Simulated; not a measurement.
# C2H3GeO: rigid scan of one bond length

How does the energy of C2H3GeO change as one bond is stretched? Aim: a rigid scan of one bond length, for C2H3GeO, run from a script.

All numbers are computed with the Python package of the program. Level of theory: PBE0/def2-SVP.

## (1) Starting point

Bond lengths: C1–C2 1.251 Å, C2–Ge3 1.904 Å, Ge3–O4 1.713 Å, Ge3–H5 1.581 Å, Ge3–H6 1.559 Å, O4–H7 0.973 Å. Angles: C1–C2–Ge3 178.4°, C2–Ge3–O4 111.3°, C2–Ge3–H5 108.0°, C2–Ge3–H6 109.5°, O4–Ge3–H5 107.4°, O4–Ge3–H6 112.0°, H5–Ge3–H6 108.6°, Ge3–O4–H7 108.0°.

No structure file is read: the coordinates are typed or built in the script.

## (2) Script

File scan_c2h3geo.py:

```python
"""Stretching a bond of C2H3GeO, the rest held rigid."""

import warnings

import dft as az
import numpy as np

warnings.simplefilter("ignore", az.DeckWarning)

c2h3geo = (
    az.Crystal.molecule()
    .atom("C", (0.2299, -2.3357, 1.406))
    .atom("C", (0.1516, -1.1974, 0.8931))
    .atom("Ge", (0.0812, 0.5296, 0.0935))
    .atom("O", (-0.9753, 0.5471, -1.2552))
    .atom("H", (1.5288, 0.8826, -0.4356))
    .atom("H", (-0.3252, 1.5842, 1.1678))
    .atom("H", (-0.6298, -0.0783, -1.9153))
)

symbols = [site.symbol for site in c2h3geo.cartesian_sites]
start = np.array([site.position_ang for site in c2h3geo.cartesian_sites])
axis = (start[5] - start[2]) / np.linalg.norm(start[5] - start[2])
moving = [5]
lengths, energies = [1.33, 1.43, 1.56, 1.72, 1.95, 2.34, 2.81, 3.43], []
for length in lengths:
    xyz = start.copy()
    xyz[moving] += (length - np.linalg.norm(start[5] - start[2])) * axis
    point = az.Crystal.molecule()
    for symbol, place in zip(symbols, xyz):
        point = point.atom(symbol, place.tolist())
    calculation = (
        point.calculation()
        .basis(gaussian="def2-SVP")
        .functional("PBE0")
        .spin("collinear", total=1)
    )
    data = calculation.run(threads=1).report
    energies.append(data["free_energy_ev"])
    print(f"r = {length:6.3f} A  E = {energies[-1]:.5f} eV  <S^2> = {abs(data['mean_field']['state']['spin_squared']):.3f}")

print("energy above the lowest point (eV):", [round(e - min(energies), 3) for e in energies])
```

## (3) Launch

Launch:

```console
> python scan_c2h3geo.py
```

Standard output:

```text
r =  1.330 A  E = -60660.42632 eV  <S^2> = 0.799
r =  1.430 A  E = -60660.80521 eV  <S^2> = 0.799
r =  1.560 A  E = -60660.89961 eV  <S^2> = 0.799
r =  1.720 A  E = -60660.65772 eV  <S^2> = 0.799
r =  1.950 A  E = -60659.99675 eV  <S^2> = 0.800
r =  2.340 A  E = -60658.71744 eV  <S^2> = 0.800
r =  2.810 A  E = -60657.75808 eV  <S^2> = 1.187
r =  3.430 A  E = -60657.49666 eV  <S^2> = 1.274
energy above the lowest point (eV): [0.473, 0.094, 0.0, 0.242, 0.903, 2.182, 3.142, 3.403]
```

It took 1.9 min on 1 thread of Arm Neoverse V2, shared host; peak memory 0.33 GiB.

Lines on the test bed's own set-up are left out of the output.

## (4) What each run gave

From the records of these 8 runs:

```
run  distance (Å)  energy from run 3 (eV)  <S²>  SCF cycles  CPU time (s)
  1          1.33                  0.4733  0.80          58            11
  2          1.43                  0.0944  0.80          60            11
  3          1.56                  0.0000  0.80          41            10
  4          1.72                  0.2419  0.80          58            11
  5          1.95                  0.9029  0.80          60            12
  6          2.34                  2.1822  0.80          69            14
  7          2.81                  3.1415  1.19          79            19
  8          3.43                  3.4029  1.27          81            24
```

## (5) Summary of results

| quantity | value |
| --- | --- |
| runs compared | 8 |
| range of energy | 3.403 eV |
| lowest point, distance (Å) | 1.56 |

The curve has its lowest point inside the range, at 1.56. The ends stand 0.473 and 3.4 eV above it. The distance scanned is the script's pair 2, 5. <S²> moves from 0.80 to 1.27: along the scan the mean field breaks spin symmetry. The rest of the molecule is held rigid at a force-field or estimated start geometry, and the basis set is modest; single-reference methods fail as a bond breaks. The species is open-shell (spin multiplicity 2).
